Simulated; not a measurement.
# CrRu3: a trial structure relaxed, part 2 of 3

Where does CrRu3 go from the start given, A15 type (Pm-3n, No. 223)?

DFT PBE, scalar-relativistic, plane waves, PAW.

## (3) Rough relaxation on the coarse mesh

Input file input.yaml:

```yaml
crystal:
  lattice:
    - [4.7167169509, 0.0, 0.0]
    - [0.0, 4.7167169509, 0.0]
    - [0.0, 0.0, 4.7167169509]
  atoms:
    - { symbol: Cr, position: [0.0, 0.0, 0.0] }
    - { symbol: Cr, position: [0.5, 0.5, 0.5] }
    - { symbol: Ru, position: [0.0, 0.5, 0.25] }
    - { symbol: Ru, position: [0.0, 0.5, 0.75] }
    - { symbol: Ru, position: [0.25, 0.0, 0.5] }
    - { symbol: Ru, position: [0.75, 0.0, 0.5] }
    - { symbol: Ru, position: [0.5, 0.75, 0.0] }
    - { symbol: Ru, position: [0.5, 0.25, 0.0] }
basis:
  ecutwfc: 420
kpoints:
  mp_grid: { grid: [4, 4, 4] }
hamiltonian:
  xc: pbe
scf:
  occupations: { method: gaussian, width: 0.1 }
  lower_state_search: "off"
output:
  forces: true
  stress: true
  eigenvalues: true
relax:
  adjacent_minimum: "off"
  f_tol: 0.04
  max_steps: 70
  cell: { stress_tol: 0.4 }
```

Command:

```
$ dft run input.yaml --threads 1 --pin off --max-ram 2560MiB --backend cpu --events-out ev --progress --plain --runs-dir out
```

Output:

```text
Warning: RAYON_NUM_THREADS=1 ignored (pool sized by the plan → 1); use --threads N
Engine: dft, aarch64-unknown-linux-gnu
Pseudopotentials: kind: paw
Pseudopotential: Cr, paw, valence charge 14, recommended cutoff 420 eV (normal), Cr.paw
Pseudopotential: Ru, paw, valence charge 16, recommended cutoff 420 eV (normal), Ru.paw
Functional definition: PBE
  parameter kappa = 0.804
  parameter beta = 0.06672455060314922
  exchange = pbe_x(kappa = kappa, mu = beta*pi^2/3)
  correlation = pbe_c(beta = beta)
Crystal: 8 atoms, lattice volume = 104.935 Å³
Basis set: ecut = 420 eV, 2103 PW (Γ), exchange–correlation on 64×64×64 points (8 copies of the dense FFT grid, shifted against one another)
Bands: 75, of which v1, the nominal top of the filled ones, is band 62 counted from 1 (61 counted from 0)
Symmetry: 48 space group operations
Space group: Pm-3n (ITA 223), of the structure as read, at distance tolerance 4.7e-5 Å
k-points: 10 of 64
Non-local potential: Cr, projectors of the file, l = 0: 3, l = 1: 2, l = 2: 3, l = 3: 1
Non-local potential: Ru, projectors of the file, l = 0: 3, l = 1: 2, l = 2: 2, l = 3: 1
PAW form: soft (Blöchl's): semilocal exchange-correlation on the pseudo side does not see the compensation charge
PAW one-centre angular grid: Cr, 590 points (default); XC on 64 Gauss nodes
PAW one-centre angular grid: Ru, 590 points (default); XC on 64 Gauss nodes
Initial density: superposition of atomic densities (neutral atoms: chi_scale 0, normalization atom), corrected by the library's trained network
Initial wavefunctions: pseudopotential atomic-orbital guess
Functional: x = pbe(κ = 0.804, μ = 0.2195149727645171), c = pbe(β = 0.06672455060314922)
SCF iter   1: F=—  HF=-42024.995115 eV  |F-HF|=—  |Δ(HF+E_count)|=         —  Δρ=1.67e-2  dr2=1.99e-1  ethr=1.77e-3  ⟨swp⟩=4.9  Hψ=2312  notcnv=0
preconditioner: auto → Resta (q_TF=auto, 2.805 Å⁻¹)  ε∞=42.2  [insulator: Δε(μ)=0.199 eV  Ē_g=4.376 eV  σ=0.100 eV  W_gap=0.58  n_scr=32 (ndim 8)  ℏωp=28.1 eV  f_vac=0.000  D(μ)=7.73/eV (n_scr^D=80)  ε∞_Penn≈42.2]
SCF iter   2: F=—  HF=-42024.987141 eV  |F-HF|=—  |Δ(HF+E_count)|=   7.97e-3  Δρ=8.01e-3  dr2=4.33e-2  ethr=1.61e-4  ⟨swp⟩=1.0  Hψ=870  notcnv=0
SCF iter   3: F=—  HF=-42024.983730 eV  |F-HF|=—  |Δ(HF+E_count)|=   3.41e-3  Δρ=9.73e-4  dr2=1.13e-3  ethr=3.49e-5  ⟨swp⟩=1.3  Hψ=786  notcnv=0
SCF iter   4: F=—  HF=-42024.983689 eV  |F-HF|=—  |Δ(HF+E_count)|=   4.12e-5  Δρ=2.06e-4  dr2=2.82e-5  ethr=9.09e-7  ⟨swp⟩=2.1  Hψ=1175  notcnv=0
SCF iter   5: F=—  HF=-42024.983860 eV  |F-HF|=—  |Δ(HF+E_count)|=   1.71e-4  Δρ=5.53e-5  dr2=4.01e-6  ethr=2.28e-8  ⟨swp⟩=2.5  Hψ=1343  notcnv=0
SCF iter   6: F=—  HF=-42024.983860 eV  |F-HF|=—  |Δ(HF+E_count)|=   2.77e-7  Δρ=1.70e-5  dr2=2.18e-7  ethr=3.23e-9  ⟨swp⟩=1.2  Hψ=724  notcnv=0
SCF iter   7: F=-42024.983860 eV  HF=-42024.983860 eV  |F-HF|=1.82e-8  |Δ(HF+E_count)|=   9.23e-9  Δρ=4.03e-6  dr2=2.00e-8  ethr=8.06e-11  ⟨swp⟩=6.8  Hψ=2332  notcnv=0
SCF 1 converged in 7 iterations: F = -42024.983860 eV  dr2 = 2.00e-8
relax step   1: F+E_penalty+E_count = -42024.98385982 eV  Δ(F+E_penalty+E_count) = +0.000e0 eV  max|allowed force component| = 2.747e-17 eV/Å  Δτ_max = 0.0000 Å  P = +11.999 GPa  Ω = 104.935 Å³  (7 SCF iters, dr2 threshold 1.00e-7 eV, accepted)
Crystal: 8 atoms, lattice volume = 111.927 Å³
Basis set: ecut = 420 eV, 2109 PW (Γ), exchange–correlation on 64×64×64 points (8 copies of the dense FFT grid, shifted against one another)
Initial density: handed on by an earlier stage of this run
Initial wavefunctions: those handed on with the density
iter 1 solved again at ethr=4.24e-4 eV; its pass at ethr=3.10e-3 eV (dr2=5.25e-1 eV) is discarded
SCF iter   1: F=—  HF=-42025.103010 eV  |F-HF|=—  |Δ(HF+E_count)|=         —  Δρ=1.71e-2  dr2=5.27e-1  ethr=4.24e-4  ⟨swp⟩=1.0  Hψ=2880  notcnv=0
preconditioner: auto → Resta (q_TF=auto, 2.775 Å⁻¹)  ε∞=46.5  [insulator: Δε(μ)=0.115 eV  Ē_g=4.032 eV  σ=0.100 eV  W_gap=0.50  n_scr=32 (ndim 8)  ℏωp=27.2 eV  f_vac=0.000  D(μ)=8.50/eV (n_scr^D=92)  ε∞_Penn≈46.5]
SCF iter   2: F=—  HF=-42025.081360 eV  |F-HF|=—  |Δ(HF+E_count)|=   2.16e-2  Δρ=8.12e-3  dr2=1.25e-1  ethr=4.24e-4  ⟨swp⟩=1.0  Hψ=750  notcnv=0
SCF iter   3: F=—  HF=-42025.075155 eV  |F-HF|=—  |Δ(HF+E_count)|=   6.20e-3  Δρ=1.19e-3  dr2=2.39e-3  ethr=1.01e-4  ⟨swp⟩=1.0  Hψ=750  notcnv=0
SCF iter   4: F=—  HF=-42025.074988 eV  |F-HF|=—  |Δ(HF+E_count)|=   1.67e-4  Δρ=2.77e-4  dr2=7.08e-5  ethr=1.93e-6  ⟨swp⟩=2.1  Hψ=1061  notcnv=0
SCF iter   5: F=—  HF=-42025.074631 eV  |F-HF|=—  |Δ(HF+E_count)|=   3.57e-4  Δρ=7.29e-5  dr2=1.04e-5  ethr=5.71e-8  ⟨swp⟩=2.1  Hψ=966  notcnv=0
SCF iter   6: F=—  HF=-42025.074630 eV  |F-HF|=—  |Δ(HF+E_count)|=   6.65e-7  Δρ=2.52e-5  dr2=1.15e-6  ethr=8.35e-9  ⟨swp⟩=1.1  Hψ=752  notcnv=0
SCF iter   7: F=-42025.074630 eV  HF=-42025.074630 eV  |F-HF|=2.26e-8  |Δ(HF+E_count)|=   8.03e-8  Δρ=6.05e-6  dr2=2.66e-8  ethr=6.45e-10  ⟨swp⟩=3.8  Hψ=2214  notcnv=0
SCF 2 converged in 7 iterations: F = -42025.074630 eV  dr2 = 2.66e-8
relax step   2: F+E_penalty+E_count = -42025.07462980 eV  Δ(F+E_penalty+E_count) = -9.077e-2 eV  max|allowed force component| = 2.667e-17 eV/Å  Δτ_max = 0.0000 Å  P = -6.561 GPa  Ω = 111.927 Å³  energy of the carried Pulay correction = -3.512e-3 eV  (7 SCF iters, dr2 threshold 8.00e-7 eV, accepted)
Crystal: 8 atoms, lattice volume = 109.351 Å³
iter 1 solved again at ethr=5.04e-5 eV; its pass at ethr=3.10e-3 eV (dr2=6.24e-2 eV) is discarded
SCF iter   1: F=—  HF=-42025.137117 eV  |F-HF|=—  |Δ(HF+E_count)|=         —  Δρ=5.73e-3  dr2=5.75e-2  ethr=5.04e-5  ⟨swp⟩=1.0  Hψ=2877  notcnv=0
preconditioner: auto → Resta (q_TF=auto, 2.786 Å⁻¹)  ε∞=44.8  [insulator: Δε(μ)=0.175 eV  Ē_g=4.155 eV  σ=0.100 eV  W_gap=0.64  n_scr=32 (ndim 8)  ℏωp=27.5 eV  f_vac=0.000  D(μ)=8.27/eV (n_scr^D=80)  ε∞_Penn≈44.8]
SCF iter   2: F=—  HF=-42025.134535 eV  |F-HF|=—  |Δ(HF+E_count)|=   2.58e-3  Δρ=2.76e-3  dr2=1.40e-2  ethr=4.64e-5  ⟨swp⟩=1.0  Hψ=750  notcnv=0
SCF iter   3: F=—  HF=-42025.133797 eV  |F-HF|=—  |Δ(HF+E_count)|=   7.38e-4  Δρ=4.03e-4  dr2=2.52e-4  ethr=1.13e-5  ⟨swp⟩=1.0  Hψ=750  notcnv=0
SCF iter   4: F=—  HF=-42025.133661 eV  |F-HF|=—  |Δ(HF+E_count)|=   1.36e-4  Δρ=8.66e-5  dr2=6.23e-6  ethr=2.03e-7  ⟨swp⟩=2.5  Hψ=1326  notcnv=0
SCF iter   5: F=—  HF=-42025.133661 eV  |F-HF|=—  |Δ(HF+E_count)|=   3.19e-7  Δρ=2.80e-5  dr2=1.49e-6  ethr=5.02e-9  ⟨swp⟩=2.0  Hψ=837  notcnv=0
SCF iter   6: F=-42025.133661 eV  HF=-42025.133661 eV  |F-HF|=1.16e-7  |Δ(HF+E_count)|=   7.98e-8  Δρ=8.26e-6  dr2=1.37e-7  ethr=6.45e-10  ⟨swp⟩=3.2  Hψ=2079  notcnv=0
SCF 3 converged in 6 iterations: F = -42025.133661 eV  dr2 = 1.37e-7
relax step   3: F+E_penalty+E_count = -42025.13366098 eV  Δ(F+E_penalty+E_count) = -5.903e-2 eV  max|allowed force component| = 3.437e-17 eV/Å  Δτ_max = 0.0000 Å  P = -0.490 GPa  Ω = 109.351 Å³  energy of the carried Pulay correction = -2.245e-3 eV  (6 SCF iters, dr2 threshold 8.00e-7 eV, accepted)
Crystal: 8 atoms, lattice volume = 109.159 Å³
iter 1 solved again at ethr=2.95e-7 eV; its pass at ethr=3.10e-3 eV (dr2=3.66e-4 eV) is discarded
SCF iter   1: F=—  HF=-42025.134184 eV  |F-HF|=—  |Δ(HF+E_count)|=         —  Δρ=4.49e-4  dr2=3.55e-4  ethr=2.95e-7  ⟨swp⟩=2.9  Hψ=2766  notcnv=0
preconditioner: auto → Resta (q_TF=auto, 2.787 Å⁻¹)  ε∞=44.7  [insulator: Δε(μ)=0.165 eV  Ē_g=4.165 eV  σ=0.100 eV  W_gap=0.62  n_scr=32 (ndim 8)  ℏωp=27.5 eV  f_vac=0.000  D(μ)=8.28/eV (n_scr^D=80)  ε∞_Penn≈44.7]
SCF iter   2: F=—  HF=-42025.134059 eV  |F-HF|=—  |Δ(HF+E_count)|=   1.25e-4  Δρ=2.14e-4  dr2=8.50e-5  ethr=2.86e-7  ⟨swp⟩=1.0  Hψ=750  notcnv=0
SCF iter   3: F=—  HF=-42025.134054 eV  |F-HF|=—  |Δ(HF+E_count)|=   4.46e-6  Δρ=3.19e-5  dr2=1.74e-6  ethr=6.85e-8  ⟨swp⟩=1.0  Hψ=750  notcnv=0
iter 4 did not close the SCF: its close was put off for the readings that it lacked (scf_convergence_deferred on its scf_iter line)
SCF iter   4: F=-42025.134054 eV  HF=-42025.134054 eV  |F-HF|=1.93e-9  |Δ(HF+E_count)|=   1.59e-7  Δρ=4.32e-6  dr2=1.24e-8  ethr=1.41e-9  ⟨swp⟩=1.5  Hψ=793  notcnv=0
iter 5 did not close the SCF: its close was put off for the readings that it lacked (scf_convergence_deferred on its scf_iter line)
SCF iter   5: F=-42025.134054 eV  HF=-42025.134054 eV  |F-HF|=2.34e-9  |Δ(HF+E_count)|=   1.20e-9  Δρ=1.43e-6  dr2=3.04e-9  ethr=9.97e-12  ⟨swp⟩=2.0  Hψ=1286  notcnv=0
SCF iter   6: F=-42025.134054 eV  HF=-42025.134054 eV  |F-HF|=2.18e-11  |Δ(HF+E_count)|=    0.00e0  Δρ=2.38e-7  dr2=5.80e-11  ethr=2.45e-12  ⟨swp⟩=2.0  Hψ=1602  notcnv=0
SCF 4 converged in 6 iterations: F = -42025.134054 eV  dr2 = 5.80e-11
relax step   4: F+E_penalty+E_count = -42025.13405411 eV  Δ(F+E_penalty+E_count) = -3.931e-4 eV  max|allowed force component| = 2.299e-17 eV/Å  Δτ_max = 0.0000 Å  P = -0.004 GPa  Ω = 109.159 Å³  energy of the carried Pulay correction = -2.149e-3 eV  (6 SCF iters, dr2 threshold 6.01e-7 eV, accepted)
Initial wavefunctions: pseudopotential atomic-orbital guess (no wavefunctions were taken with the density)
iter 1 solved again at ethr=8.75e-8 eV; its pass at ethr=3.10e-3 eV (dr2=1.09e-4 eV) is discarded
SCF iter   1: F=—  HF=-42025.135987 eV  |F-HF|=—  |Δ(HF+E_count)|=         —  Δρ=2.62e-4  dr2=2.96e-6  ethr=8.75e-8  ⟨swp⟩=3.0  Hψ=4386  notcnv=0
preconditioner: auto → Resta (q_TF=auto, 2.787 Å⁻¹)  ε∞=44.7  [insulator: Δε(μ)=0.164 eV  Ē_g=4.165 eV  σ=0.100 eV  W_gap=0.62  n_scr=32 (ndim 8)  ℏωp=27.5 eV  f_vac=0.000  D(μ)=8.28/eV (n_scr^D=80)  ε∞_Penn≈44.7]
SCF iter   2: F=—  HF=-42025.135965 eV  |F-HF|=—  |Δ(HF+E_count)|=   2.19e-5  Δρ=1.34e-4  dr2=8.42e-7  ethr=2.38e-9  ⟨swp⟩=1.0  Hψ=750  notcnv=0
iter 3 did not close the SCF: its close was put off for the readings that it lacked (scf_convergence_deferred on its scf_iter line)
SCF iter   3: F=-42025.135996 eV  HF=-42025.135996 eV  |F-HF|=4.02e-8  |Δ(HF+E_count)|=   3.07e-5  Δρ=5.69e-6  dr2=3.34e-9  ethr=6.79e-10  ⟨swp⟩=2.0  Hψ=1372  notcnv=0
iter 4 did not close the SCF: its close was put off for the readings that it lacked (scf_convergence_deferred on its scf_iter line)
SCF iter   4: F=-42025.135996 eV  HF=-42025.135996 eV  |F-HF|=2.51e-9  |Δ(HF+E_count)|=   4.09e-8  Δρ=1.47e-6  dr2=3.20e-9  ethr=2.70e-12  ⟨swp⟩=2.0  Hψ=1319  notcnv=0
iter 5 did not close the SCF: its close was put off for the readings that it lacked (scf_convergence_deferred on its scf_iter line)
SCF iter   5: F=-42025.135996 eV  HF=-42025.135996 eV  |F-HF|=1.53e-10  |Δ(HF+E_count)|=  2.18e-11  Δρ=3.20e-7  dr2=1.63e-10  ethr=2.58e-12  ⟨swp⟩=1.0  Hψ=750  notcnv=0
SCF iter   6: F=-42025.135996 eV  HF=-42025.135996 eV  |F-HF|=0.00e0  |Δ(HF+E_count)|=    0.00e0  Δρ=7.04e-8  dr2=3.23e-12  ethr=1.00e-12  ⟨swp⟩=2.0  Hψ=1603  notcnv=0
SCF 5 converged in 6 iterations: F = -42025.135996 eV  dr2 = 3.23e-12
relax step   5: F+E_penalty+E_count = -42025.13599575 eV  Δ(F+E_penalty+E_count) = -1.942e-3 eV  max|allowed force component| = 2.420e-17 eV/Å  Δτ_max = 0.0000 Å  P = -0.007 GPa  Ω = 109.159 Å³  stress off target by 7.16e-3 GPa  SCF on the basis re-selected at this cell (its energy is not comparable with the rows above)  (6 SCF iters)
basis re-selected at this cell: Δ(F+E_penalty+E_count) = -1.942e-3 eV, ΔP = -0.003 GPa vs the last step (what re-selecting the basis moved, of the pressure what is left beyond the Pulay correction that the steps carried, after the strain that the cell walked since its last selection, with what the two solves' SCF thresholds leave and, on support functions, any second-order correction that the steps lacked; it is no measure of the basis error at this ecutwfc). This SCF's stress stands 7.16e-3 GPa from its target on what of the cell is left free (relax.cell.stress_tol is 4.00e-1 GPa) and its largest allowed force component is 2.42e-17 eV/Å (relax.f_tol is 4.00e-2 eV/Å): within both
SCF converged after 6 iterations
Free energy (F): -42025.135996 eV
Harris-Foulkes:  -42025.135996 eV  (|F-HF|=0.00e0)
Internal energy: -42025.094599 eV  (E = F + TS)
E sigma→0 (E₀):  -42025.115298 eV
Entropy (-TS):   -0.041396 eV (-5.175 meV/atom)
Fermi energy:    21.553624 eV
--- Per-component energies (eV) ---
  E_band       = -729.310890
  E_kinetic    = 3769.408786
  E_local      = -10326.626141  (includes V_loc(G=0)·N_el)
  E_nonlocal   = 2218.741671
  E_hartree    = 3603.803310
  E_xc         = -1421.204961
  E_vxc        = -1789.706226  (∫ρ·V_xc dr)
  E_paw        = -23154.529830  (= ΣΔE_a)
  E_vpaw       = -1808.735187  (= ΣTr[D̂ρ^β])
  E_aug_tail   = -0.000569  (compensation charges beyond the density's cutoff)
  E_ewald      = -16714.686864
  E_smearing   = -0.041396  (= −TS)
  E_closure    = -0.000000  (closes the sum)
  Σ components = -42025.135996   (vs F -42025.135996, Δ=0.00e0)
--- Forces (eV/Å), atoms counted from 1 ---
  atom   1  Cr    -0.00000000    -0.00000000     0.00000000
  atom   2  Cr    -0.00000000     0.00000000    -0.00000000
  atom   3  Ru     0.00000000    -0.00000000     0.00000000
  atom   4  Ru    -0.00000000     0.00000000     0.00000000
  atom   5  Ru    -0.00000000    -0.00000000     0.00000000
  atom   6  Ru    -0.00000000     0.00000000    -0.00000000
  atom   7  Ru    -0.00000000    -0.00000000    -0.00000000
  atom   8  Ru     0.00000000     0.00000000     0.00000000
  max |Σ_I F_I| component: 1.32e-17 eV/Å
--- Stress (GPa, compression-positive) ---
       -0.007159      -0.000000       0.000000
       -0.000000      -0.007159       0.000000
        0.000000       0.000000      -0.007159
  P = ⅓ Tr σ = -0.0072 GPa (-0.072 kbar)
--- Band table (eV; the first three rows and the last of 10) ---
  k-point 0: bands = ["-51.5110", "-51.4481", "-51.4481", "-51.2431", "-51.2431", "-51.2431", "-50.1707", "-50.1657", "-22.3465", "-22.3465", "-22.2238", "-21.7784", "-21.7784", "-21.7784", "-21.6206", "-21.6206", "-21.6206", "-21.2643", "-21.2643", "-21.2643", "-21.2319", "-21.2319", "-21.2319", "-21.1456", "-21.1456", "-21.1456", "-21.1326", "-21.1326", "-21.1326", "-20.7414", "-20.7414", "-20.7414", "13.7562", "15.8067", "15.8067", "16.2468", "16.2468", "16.2468", "16.4613", "16.8748", "17.5111", "17.5111", "17.5111", "17.8573", "18.0403", "18.0403", "18.0403", "18.6679", "18.6679", "19.6166", "19.6166", "19.6166", "20.0378", "20.0378", "20.8071", "20.8071", "20.8071", "21.1242", "21.1242", "21.1242", "21.3726", "21.3726", "21.3726", "21.9915", "21.9915", "22.0591", "22.0591", "22.8308", "22.8308", "22.8308", "23.3216", "23.3216", "23.3216", "25.6335", "25.6335"]
  k-point 1: bands = ["-51.4960", "-51.4546", "-51.4241", "-51.2762", "-51.2431", "-51.2431", "-50.1703", "-50.1668", "-22.3489", "-22.3015", "-22.0784", "-21.7681", "-21.7681", "-21.6909", "-21.6428", "-21.6428", "-21.5639", "-21.3035", "-21.3035", "-21.2965", "-21.2226", "-21.2193", "-21.1903", "-21.1903", "-21.1583", "-21.1385", "-21.1385", "-21.1281", "-21.1281", "-20.9802", "-20.7432", "-20.7432", "14.2706", "15.6191", "16.0287", "16.0564", "16.4341", "16.4341", "16.8867", "17.0160", "17.4599", "17.6230", "17.6230", "17.7450", "17.7450", "17.9063", "18.0442", "18.3921", "19.0527", "19.1030", "19.8658", "19.8658", "20.1422", "20.2143", "20.2143", "20.3964", "20.4339", "20.9898", "21.1203", "21.1203", "21.2741", "21.6913", "21.7867", "21.7867", "21.8674", "22.0562", "22.8142", "22.8871", "22.8871", "23.0514", "23.2079", "23.2079", "23.2339", "23.3293", "25.6377"]
  k-point 2: bands = ["-51.4721", "-51.4721", "-51.3537", "-51.3537", "-51.2431", "-51.2431", "-50.1689", "-50.1689", "-22.3329", "-22.3329", "-21.7591", "-21.7591", "-21.6595", "-21.6595", "-21.5797", "-21.5797", "-21.4865", "-21.4865", "-21.3566", "-21.3566", "-21.3326", "-21.3326", "-21.1889", "-21.1889", "-21.1494", "-21.1494", "-21.1468", "-21.1468", "-21.1213", "-21.1213", "-20.7450", "-20.7450", "15.4275", "15.4275", "15.7466", "15.7466", "16.7118", "16.7118", "16.8645", "16.8645", "17.2073", "17.2073", "18.0026", "18.0026", "18.1300", "18.1300", "18.3248", "18.3248", "19.2936", "19.2936", "19.4314", "19.4314", "20.0113", "20.0113", "20.5595", "20.5595", "20.6215", "20.6215", "20.8597", "20.8597", "21.2461", "21.2461", "21.5276", "21.5276", "22.3066", "22.3066", "22.3373", "22.3373", "22.6507", "22.6507", "23.2710", "23.2710", "23.9022", "23.9022", "25.3370"]
  k-point 9: bands = ["-51.3565", "-51.3565", "-51.3565", "-51.3565", "-51.3565", "-51.3565", "-50.1708", "-50.1708", "-21.7178", "-21.7178", "-21.7178", "-21.7178", "-21.7178", "-21.7178", "-21.4554", "-21.4554", "-21.4132", "-21.4132", "-21.4132", "-21.4132", "-21.4132", "-21.4132", "-21.2231", "-21.2231", "-21.2231", "-21.2231", "-21.2231", "-21.2231", "-21.1979", "-21.1979", "-21.1979", "-21.1979", "16.9201", "16.9201", "16.9201", "16.9201", "16.9201", "16.9201", "17.3204", "17.3204", "18.0395", "18.0395", "18.0395", "18.0395", "18.0660", "18.0660", "18.0660", "18.0660", "18.0660", "18.0660", "19.2906", "19.2906", "19.2906", "19.2906", "19.2906", "19.2906", "20.9678", "20.9678", "20.9678", "20.9678", "20.9678", "20.9678", "22.5020", "22.5020", "22.5020", "22.5020", "22.5020", "22.5020", "22.8538", "22.8538", "22.8538", "22.8538", "23.8894", "23.8894", "23.8894"]
--- Relaxed structure (4 steps of the walk, 4 accepted, 1 SCFs on fresh bases) ---
  F+E_penalty+E_count = -42025.13599575 eV   max|allowed force component| = 2.420e-17 eV/Å   (the final SCF, on the basis selected at the relaxed cell)
  cell:  # Å, volume = 109.1586 Å³
    - [4.77917220212777, 1.1114220720734675e-33, 6.50001356230692e-34]
    - [1.1114220720734675e-33, 4.77917220212777, 6.419766481290786e-35]
    - [1.0351873451081393e-33, 1.2839532962581572e-34, 4.77917220212777]
  atoms:
    - { symbol: Cr, position: [-8.06152596542473e-36, -9.164604542570675e-36, -1.2228333834902133e-36] }
    - { symbol: Cr, position: [0.49999999999999994, 0.49999999999999994, 0.49999999999999994] }
    - { symbol: Ru, position: [-9.732330070414343e-36, 0.49999999999999994, 0.24999999999999997] }
    - { symbol: Ru, position: [-8.030996667297516e-36, 0.49999999999999994, 0.75] }
    - { symbol: Ru, position: [0.24999999999999997, -1.08127712768401e-35, 0.49999999999999994] }
    - { symbol: Ru, position: [0.75, 2.3213896785496262e-35, 0.49999999999999994] }
    - { symbol: Ru, position: [0.49999999999999994, 0.75, -2.924166786607036e-36] }
    - { symbol: Ru, position: [0.49999999999999994, 0.24999999999999997, -6.32683359284068e-36] }
```

Run time: 29 s. Hardware: 1 thread of Arm Neoverse V1, shared host; peak memory 0.41 GiB.

Step by step:

| step | energy from step 1 (eV/cell) | largest force component (eV/Å) | pressure (GPa) | volume (Å³) |
| --- | --- | --- | --- | --- |
| 1 | 0.0000 | 0.0000 | 12.00 | 104.93 |
| 2 | -0.0908 | 0.0000 | -6.56 | 111.93 |
| 3 | -0.1498 | 0.0000 | -0.49 | 109.35 |
| 4 | -0.1502 | 0.0000 | 0.00 | 109.16 |
| 5 | -0.1521 | 0.0000 | -0.01 | 109.16 |

Step 1 is the start. Step 5 repeats the geometry before it on a plane-wave basis chosen anew for that cell, so its energy need not be comparable with the rows above.

|  | before | after | change |
| --- | --- | --- | --- |
| a (Å) | 4.717 | 4.779 | +1.3 % |
| b (Å) | 4.717 | 4.779 | +1.3 % |
| c (Å) | 4.717 | 4.779 | +1.3 % |
| volume (Å³/atom) | 13.12 | 13.64 | +4.0 % |
| shortest distance (Å) | 2.358 | 2.390 | +1.3 % |
| space group (0.01 Å) | Pm-3n | Pm-3n | same |

Forces and stress were held to the start's 48 operations: a distortion of lower symmetry was not tested.

(Continued in part 3 of 3.)
